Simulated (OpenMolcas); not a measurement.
# A workflow on SnHSF (SMILES [F][Sn][SH])

Wanted: the energy (HF/ANO-R0), then the vertical excitations (CASSCF(6,6)/ANO-R2), then the excited states (MC-PDFT[tPBE](6,6)/ANO-R2), then the excited states (CASSCF(6,6)/ANO-R2), then the vertical excitations (MC-PDFT[ftBLYP](6,6)/ANO-R2) of SnHSF. 

The calculation is run with OpenMolcas 26.06.

1 further run of the same task is left out (it didn't finish).

## (1) Starting point

SnHSF: 4 atoms, total charge 0, spin state singlet. As SMILES, `[F][Sn][SH]`. The shape comes from GFN2-xTB, which is rough for such elements, and wasn't checked as a minimum.

Bond lengths: F1–Sn2 2.069 Å, Sn2–S3 2.446 Å, S3–H4 1.326 Å. Angles: F1–Sn2–S3 94.9°, Sn2–S3–H4 93.5°.

## (2) The energy at HF/ANO-R0 (sfX2C) (run 1)

File step1.inp:

```
>>> EXPORT MOLCAS_PRINT=2
&GATEWAY
XBAS
F.ANO-R0
Sn.ANO-R0
S.ANO-R0
H.ANO-R0
End of Basis
ZMAT
F1
Sn2 1 2.069098
S3 2 2.446155 1 94.86408
H4 3 1.326216 2 93.53726 1 -0.00451
End of ZMAT
Finite
RX2C
&SEWARD
&SCF
PrOrbitals=0
```

Command:

```bash
export MOLCAS_MEM=1860
pymolcas step1.inp > step1.log
```

The log of the run:

```text
--- Start Module: gateway ---
[...]
--- Stop Module: gateway /rc=_RC_ALL_IS_WELL_ ---
--- Start Module: seward ---
[...]
      Basis functions           42
--- Stop Module: seward /rc=_RC_ALL_IS_WELL_ ---
[...]
--- Start Module: scf ---
[...]
       Convergence after  12 Iterations
[...]
::    Total SCF energy                              -6672.3183229222
[...]
      Total spin, S                                     0.0000000000
[...]
      Total electronic charge=   76.000000
      Total            charge=   -0.000000
[...]
      Dipole Moment (debye):
      Origin of the operator (angstrom)=    0.4688   -0.0000    1.8725
                   X= -1.8592E+00               Y= -6.6197E-05               Z=  2.2241E-02           Total=  1.8594E+00
      Quadrupole Moment (debye*angstrom):
[...]
--- Stop Module: scf /rc=_RC_ALL_IS_WELL_ ---
[...]
```

It took 3.9 s on 1 thread of Arm Neoverse V2, shared host; peak memory 0.38 GiB.

## (3) The vertical excitations at CASSCF(6,6)/ANO-R2 (sfX2C, RICD fitting, 6 states averaged) (run 2)

File step2.input:

```
&GATEWAY
XBAS
F.ANO-R0
Sn.ANO-R0
S.ANO-R0
H.ANO-R0
End of Basis
ZMAT
F1
Sn2 1 2.069098
S3 2 2.446155 1 94.86408
H4 3 1.326216 2 93.53726 1 -0.00451
End of ZMAT
Finite
RX2C
&SEWARD
&RASSCF
FileOrb=$CurrDir/step1.ScfOrb
Alter=4
1 31 36
1 33 37
1 34 38
1 39 42
Spin=1
Nactel=6 0 0
Inactive=35
Ras2=6
CIRoot=6 6 1
OrbListing=Nothing
>>> COPY $Project.RunFile RUNFIL1
>>> COPY $Project.RasOrb INPORB
&GATEWAY
XBAS
F.ANO-R2
Sn.ANO-R2
S.ANO-R2
H.ANO-R2
End of Basis
ZMAT
F1
Sn2 1 2.069098
S3 2 2.446155 1 94.86408
H4 3 1.326216 2 93.53726 1 -0.00451
End of ZMAT
RICD
Finite
RX2C
&SEWARD
>>> COPY $Project.RunFile RUNFIL2
&EXPBAS
&RASSCF
FileOrb=$Project.ExpOrb
Spin=1
Nactel=6 0 0
Inactive=35
Ras2=6
CIRoot=6 6 1
OrbListing=Nothing
```

Command:

```bash
export MOLCAS_MEM=1860
pymolcas step2.input > step2.log
```

The log of the run:

```text
--- Start Module: gateway ---
[...]
--- Stop Module: gateway /rc=_RC_ALL_IS_WELL_ ---
[...]
      Basis functions           42
[...]
      Number of active orbitals                  6
[...]
      Spin quantum number                      0.0
[...]
      Active orbitals                            6
[...]
      Number of CSFs                           175
[...]
      Number of root(s) required                 6
[...]
      Convergence after 74 iterations
[...]
      printout of CI-coefficients larger than  0.05 for root  1
      energy=   -6672.366079
      conf/sym  111111     Coeff  Weight
             1  222000  -0.83446 0.69633
             3  22u0d0  -0.18456 0.03406
             9  u220d0  -0.14127 0.01996
            10  u2200d   0.45784 0.20961
            29  202200   0.07424 0.00551
            31  202020   0.05232 0.00274
[...]
      Natural orbitals and occupation numbers for root  1
      sym 1:   1.882364   1.961717   1.980731   0.027033   0.031063   0.117092
      Natural orbitals and occupation numbers for root  2
      sym 1:   1.988558   1.956888   1.010025   0.999928   0.009689   0.034912
      Natural orbitals and occupation numbers for root  3
      sym 1:   1.005504   1.948811   1.994613   0.999920   0.014644   0.036508
[...]
::    RASSCF root number  1 Total energy:  -6672.36607907
::    RASSCF root number  2 Total energy:  -6672.28689861
[...]
      Basis functions          154
[...]
--- Start Module: expbas ---
[...]
--- Stop Module: expbas /rc=_RC_ALL_IS_WELL_ ---
--- Start Module: rasscf ---
[...]
      Convergence after 24 iterations
[...]
      Natural orbitals and occupation numbers for root  3
      sym 1:   1.003704   1.954725   1.997089   0.999974   0.031094   0.013414
      Natural orbitals and occupation numbers for root  4
      sym 1:   1.921928   1.986066   1.107990   0.049058   0.902197   0.032761
      Natural orbitals and occupation numbers for root  5
      sym 1:   1.942826   1.904687   1.042486   0.092733   0.905558   0.111710
      Natural orbitals and occupation numbers for root  6
      sym 1:   1.623901   1.940009   1.371660   0.101797   0.610954   0.351678
      ************************************************************************************************************************
      *                                                    Final results                                                     *
[...]
::    RASSCF root number  3 Total energy:  -6672.51637014
::    RASSCF root number  4 Total energy:  -6672.46499086
::    RASSCF root number  5 Total energy:  -6672.42770747
::    RASSCF root number  6 Total energy:  -6672.42130259
[...]
      Total electronic charge=   76.000000
      Total            charge=   -0.000000
[...]
      Dipole Moment (debye):
      Origin of the operator (angstrom)=    0.4688   -0.0000    1.8725
                   X= -1.6793E+00               Y=  1.5861E-04               Z= -1.7147E+00           Total=  2.4001E+00
      Quadrupole Moment (debye*angstrom):
[...]
--- Stop Module: rasscf /rc=_RC_ALL_IS_WELL_ ---
[...]
```

Wall time 86 s (1 thread of Arm Neoverse V2, shared host); peak memory 0.38 GiB.

The roots found:

| excited state | energy (eV) |
| --- | --- |
| 1 | 4.011 |
| 2 | 4.800 |
| 3 | 6.198 |
| 4 | 7.213 |
| 5 | 7.387 |

## (4) The excited states at MC-PDFT[tPBE](6,6)/ANO-R2 (sfX2C, RICD fitting, hybrid share 0.25, 6 states averaged) (run 3)

File step3.input:

```
>>> EXPORT MOLCAS_PRINT=2
&gateway
xbas
F.ANO-R2
Sn.ANO-R2
S.ANO-R2
H.ANO-R2
End of Basis
zmat
F1
Sn2 1 2.069098
S3 2 2.446155 1 94.86408
H4 3 1.326216 2 93.53726 1 -0.00451
End of ZMAT
ricd
finite
rx2c
&seward
&rasscf
fileorb = $CurrDir/step2.RasOrb
spin = 1
nactel = 6 0 0
inactive = 35
ras2 = 6
ciroot = 6 6 1
orblisting = Nothing
&mcpdft
ksdft = T:PBE
lambda = 0.25
```

Command:

```bash
export MOLCAS_MEM=1860
pymolcas step3.input > step3.log
```

The log of the run:

```text
--- Start Module: gateway ---
[...]
--- Stop Module: gateway /rc=_RC_ALL_IS_WELL_ ---
[...]
      Basis functions          154
[...]
--- Start Module: rasscf ---
[...]
      Number of active orbitals                  6
[...]
      Spin quantum number                      0.0
[...]
      Active orbitals                            6
[...]
      Number of CSFs                           175
[...]
      Number of root(s) required                 6
[...]
      Convergence after  4 iterations
[...]
      printout of CI-coefficients larger than  0.05 for root  1
      energy=   -6672.692780
      conf/sym  111111     Coeff  Weight
             1  222000  -0.92271 0.85139
             3  22u0d0  -0.19825 0.03930
             4  22u00d   0.07501 0.00563
             9  u220d0  -0.14134 0.01998
            10  u2200d   0.22224 0.04939
            17  2ud200  -0.06104 0.00373
[...]
      Natural orbitals and occupation numbers for root  1
      sym 1:   1.942508   1.972041   1.991170   0.027543   0.049783   0.016955
      Natural orbitals and occupation numbers for root  2
      sym 1:   1.987749   1.929091   1.009103   0.999999   0.008940   0.065118
      Natural orbitals and occupation numbers for root  3
      sym 1:   1.003702   1.954727   1.997090   0.999975   0.031093   0.013413
      Natural orbitals and occupation numbers for root  4
      sym 1:   1.921928   1.986066   1.107995   0.049060   0.902191   0.032759
      Natural orbitals and occupation numbers for root  5
      sym 1:   1.942834   1.904691   1.042500   0.092700   0.905572   0.111703
      Natural orbitals and occupation numbers for root  6
      sym 1:   1.623891   1.940002   1.371651   0.101831   0.610927   0.351699
      ************************************************************************************************************************
      *                                                    Final results                                                     *
[...]
::    RASSCF root number  1 Total energy:  -6672.69277988
::    RASSCF root number  2 Total energy:  -6672.54538205
[...]
      Total electronic charge=   76.000000
      Total            charge=   -0.000000
[...]
      Dipole Moment (debye):
      Origin of the operator (angstrom)=    0.4688   -0.0000    1.8725
                   X= -1.6796E+00               Y=  1.5135E-04               Z= -1.7145E+00           Total=  2.4001E+00
      Quadrupole Moment (debye*angstrom):
[...]
--- Stop Module: rasscf /rc=_RC_ALL_IS_WELL_ ---
[...]
--- Start Module: mcpdft ---
[...]
 ###    WARNING: Deprecation warning: KSDF should be replaced                ###
 ###    with FUNC keyword                                                    ###
 ###############################################################################
[...]
::    MCPDFT root number  3 Total energy:  -6674.81161415
::    MCPDFT root number  4 Total energy:  -6674.77319644
::    MCPDFT root number  5 Total energy:  -6674.75903333
::    MCPDFT root number  6 Total energy:  -6674.74208433
--- Stop Module: mcpdft /rc=_RC_ALL_IS_WELL_ ---
[...]
```

It took 64 s on 1 thread of Arm Neoverse V2, shared host; peak memory 0.29 GiB.

The roots found:

| excited state | energy (eV) |
| --- | --- |
| 1 | 4.131 |
| 2 | 5.684 |
| 3 | 6.730 |
| 4 | 7.115 |
| 5 | 7.576 |

## (5) The vertical excitations at CASSCF(6,6)/ANO-R2 (sfX2C, RICD fitting, 6 states averaged) (run 4)

File step4.inp:

```
&gateway
  xbas
  F.ANO-R2
  Sn.ANO-R2
  S.ANO-R2
  H.ANO-R2
  End of Basis
  zmat
  F1
  Sn2 1 2.069098
  S3 2 2.446155 1 94.86408
  H4 3 1.326216 2 93.53726 1 -0.00451
  End of ZMAT
  ricd
  finite
  rx2c

&seward

&rasscf
  fileorb
  $CurrDir/step2.RasOrb
  spin
  1
  nactel
  6 0 0
  inactive
  35
  ras2
  6
  ciroot
  6 6 1
  orblisting
  Nothing

&rassi
  nrofjobiphs
  1 all
```

Command:

```bash
export MOLCAS_MEM=1860
pymolcas step4.inp > step4.log
```

The log of the run:

```text
--- Start Module: gateway ---
[...]
--- Stop Module: gateway /rc=_RC_ALL_IS_WELL_ ---
[...]
      Basis functions          154
[...]
--- Start Module: rasscf ---
[...]
      Number of active orbitals                  6
[...]
      Spin quantum number                      0.0
[...]
      Active orbitals                            6
[...]
      Number of CSFs                           175
[...]
      Number of root(s) required                 6
[...]
      Convergence after  4 iterations
[...]
      printout of CI-coefficients larger than  0.05 for root  1
      energy=   -6672.692780
      conf/sym  111111     Coeff  Weight
             1  222000  -0.92271 0.85139
             3  22u0d0  -0.19825 0.03930
             4  22u00d   0.07501 0.00563
             9  u220d0  -0.14134 0.01998
            10  u2200d   0.22224 0.04939
            17  2ud200  -0.06104 0.00373
[...]
      Natural orbitals and occupation numbers for root  1
      sym 1:   1.942508   1.972041   1.991170   0.027543   0.049783   0.016955
      Natural orbitals and occupation numbers for root  2
      sym 1:   1.987749   1.929091   1.009103   0.999999   0.008940   0.065118
      Natural orbitals and occupation numbers for root  3
      sym 1:   1.003702   1.954727   1.997090   0.999975   0.031093   0.013413
      Natural orbitals and occupation numbers for root  4
      sym 1:   1.921928   1.986066   1.107995   0.049060   0.902191   0.032759
      Natural orbitals and occupation numbers for root  5
      sym 1:   1.942834   1.904691   1.042500   0.092700   0.905572   0.111703
      Natural orbitals and occupation numbers for root  6
      sym 1:   1.623891   1.940002   1.371651   0.101831   0.610927   0.351699
      ************************************************************************************************************************
      *                                                    Final results                                                     *
[...]
::    RASSCF root number  1 Total energy:  -6672.69277988
::    RASSCF root number  2 Total energy:  -6672.54538205
[...]
      Total electronic charge=   76.000000
      Total            charge=   -0.000000
[...]
      Dipole Moment (debye):
      Origin of the operator (angstrom)=    0.4688   -0.0000    1.8725
                   X= -1.6796E+00               Y=  1.5135E-04               Z= -1.7145E+00           Total=  2.4001E+00
      Quadrupole Moment (debye*angstrom):
[...]
--- Stop Module: rasscf /rc=_RC_ALL_IS_WELL_ ---
[...]
--- Start Module: rassi ---
[...]
::    RASSI State    3     Total energy:   -6672.51636953173511
::    RASSI State    4     Total energy:   -6672.46499247345037
::    RASSI State    5     Total energy:   -6672.42770613174162
::    RASSI State    6     Total energy:   -6672.42130285609255
[...]
  SPIN-FREE ENERGIES:
  (Shifted by EMIN (a.u.) =      -6672.6927798843)
 SF State       Relative EMIN(au)   Rel lowest level(eV)    D:o, cm**(-1)
     1             0.0000000000        0.0000000000              0.0000
     2             0.1473978305        4.0108992977          32350.0845
     3             0.1764103526        4.8003702427          38717.5971
     4             0.2277874109        6.1984112199          49993.5580
     5             0.2650737526        7.2130242658          58176.9641
     6             0.2714770283        7.3872662727          59582.3207
[...]
--- Stop Module: rassi /rc=_RC_ALL_IS_WELL_ ---
[...]
```

It took 47 s on 1 thread of Arm Neoverse V2, shared host; peak memory 0.29 GiB.

The roots found:

| excited state | energy (eV) | strength |
| --- | --- | --- |
| 1 | 4.011 | 0.0600 |
| 2 | 4.800 | 0.0075 |
| 3 | 6.198 | 0.0115 |
| 4 | 7.213 | 0.2812 |
| 5 | 7.387 | 0.1340 |

## (6) The vertical excitations at MC-PDFT[ftBLYP](6,6)/ANO-R2 (sfX2C, RICD fitting, hybrid share 0.25, 6 states averaged) (run 5)

File step5.inp:

```
&GATEWAY
 XBAS
 F.ANO-R2
 Sn.ANO-R2
 S.ANO-R2
 H.ANO-R2
 End of Basis
 ZMAT
 F1
 Sn2 1 2.069098
 S3 2 2.446155 1 94.86408
 H4 3 1.326216 2 93.53726 1 -0.00451
 End of ZMAT
 RICD
 FINITE
 RX2C

&SEWARD

&RASSCF
 FILEORB = $CurrDir/step2.RasOrb
 SPIN = 1
 NACTEL = 6 0 0
 INACTIVE = 35
 RAS2 = 6
 CIROOT = 6 6 1
 ORBLISTING = Nothing
 XMSI

&MCPDFT
 KSDFT = FT:BLYP
 MSPDFT
 LAMBDA = 0.25
```

Command:

```bash
export MOLCAS_MEM=1860
pymolcas step5.inp > step5.log
```

The log of the run:

```text
--- Start Module: gateway ---
[...]
--- Stop Module: gateway /rc=_RC_ALL_IS_WELL_ ---
[...]
      Basis functions          154
[...]
--- Start Module: rasscf ---
[...]
      Number of active orbitals                  6
[...]
      Spin quantum number                      0.0
[...]
      Active orbitals                            6
[...]
      Number of CSFs                           175
[...]
      Number of root(s) required                 6
[...]
      Convergence after  4 iterations
[...]
      printout of CI-coefficients larger than  0.05 for root  1
      energy=   -6672.690952
      conf/sym  111111     Coeff  Weight
             1  222000  -0.92955 0.86407
             3  22u0d0  -0.16732 0.02800
             4  22u00d   0.05882 0.00346
             9  u220d0  -0.07633 0.00583
            10  u2200d   0.25138 0.06319
            17  2ud200  -0.06394 0.00409
[...]
      Natural orbitals and occupation numbers for root  1
      sym 1:   1.944235   1.970964   1.989930   0.027568   0.020842   0.046461
      Natural orbitals and occupation numbers for root  2
      sym 1:   1.989002   1.928147   1.007876   0.999998   0.009073   0.065904
      Natural orbitals and occupation numbers for root  3
      sym 1:   1.002576   1.957863   1.997828   0.999999   0.028774   0.012961
      Natural orbitals and occupation numbers for root  4
      sym 1:   1.796571   1.947471   1.156442   0.111462   0.149813   0.838240
      Natural orbitals and occupation numbers for root  5
      sym 1:   1.876413   1.924179   1.105894   0.048179   0.883776   0.161559
      Natural orbitals and occupation numbers for root  6
      sym 1:   1.257434   1.947813   1.713369   0.083925   0.740462   0.256996
      ************************************************************************************************************************
      *                                                    Final results                                                     *
[...]
::    RASSCF root number  1 Total energy:  -6672.69095218
::    RASSCF root number  2 Total energy:  -6672.54528473
[...]
      Total electronic charge=   76.000000
      Total            charge=   -0.000000
[...]
      Dipole Moment (debye):
      Origin of the operator (angstrom)=    0.4688   -0.0000    1.8725
                   X= -1.3118E+00               Y=  1.2550E-04               Z= -2.2218E+00           Total=  2.5802E+00
      Quadrupole Moment (debye*angstrom):
[...]
--- Stop Module: rasscf /rc=_RC_ALL_IS_WELL_ ---
[...]
--- Start Module: mcpdft ---
[...]
 ###    WARNING: Deprecation warning: KSDF should be replaced                ###
 ###    with FUNC keyword                                                    ###
 ###############################################################################
[...]
::    MSPDFT root number  3 Total energy:  -6675.98253676
::    MSPDFT root number  4 Total energy:  -6675.95886695
::    MSPDFT root number  5 Total energy:  -6675.92309317
::    MSPDFT root number  6 Total energy:  -6675.90606437
[...]
--- Stop Module: mcpdft /rc=_RC_ALL_IS_WELL_ ---
[...]
```

Wall time 64 s (1 thread of Arm Neoverse V2, shared host); peak memory 0.3 GiB.

The roots found:

| excited state | energy (eV) |
| --- | --- |
| 1 | 4.119 |
| 2 | 5.712 |
| 3 | 6.356 |
| 4 | 7.330 |
| 5 | 7.793 |

## (7) Summary of results

```
                                                                             quantity           value
                                                       run 1, HF/ANO-R0: total energy  -6672.31832 Eh
                                                      run 1, HF/ANO-R0: dipole moment          1.86 D
                                                        run 1, HF/ANO-R0: HOMO energy        -9.08 eV
                                                        run 1, HF/ANO-R0: LUMO energy         0.33 eV
                                                      run 1, HF/ANO-R0: HOMO–LUMO gap         9.42 eV
                           run 2, CASSCF(6,6)/ANO-R2: energy of the lowest of 6 roots  -6672.69278 Eh
                            run 2, CASSCF(6,6)/ANO-R2: dipole moment (CASSCF density)          2.39 D
         run 2, CASSCF(6,6)/ANO-R2: lowest excitation energy within this active space         4.01 eV
                    run 3, MC-PDFT[tPBE](6,6)/ANO-R2: energy of the lowest of 6 roots  -6675.02051 Eh
                     run 3, MC-PDFT[tPBE](6,6)/ANO-R2: dipole moment (CASSCF density)          2.39 D
  run 3, MC-PDFT[tPBE](6,6)/ANO-R2: lowest excitation energy within this active space         4.13 eV
                  run 5, MC-PDFT[ftBLYP](6,6)/ANO-R2: energy of the lowest of 6 roots  -6676.19246 Eh
run 5, MC-PDFT[ftBLYP](6,6)/ANO-R2: lowest excitation energy within this active space         4.12 eV
```

What this shows: The orbitals (run 2, CASSCF(6,6)/ANO-R2) are averaged over several states, so each root lies above its own optimum (it can stand above Hartree-Fock), and forces and dipoles share that bias. The orbitals (run 4, CASSCF(6,6)/ANO-R2) are averaged over several states, so each root lies above its own optimum (it can stand above Hartree-Fock), and forces and dipoles share that bias. The brightest of the 5 transitions from the ground state lies at 7.21 eV (172 nm, f = 0.281); the lowest, at 4.01 eV, has f = 0.060.
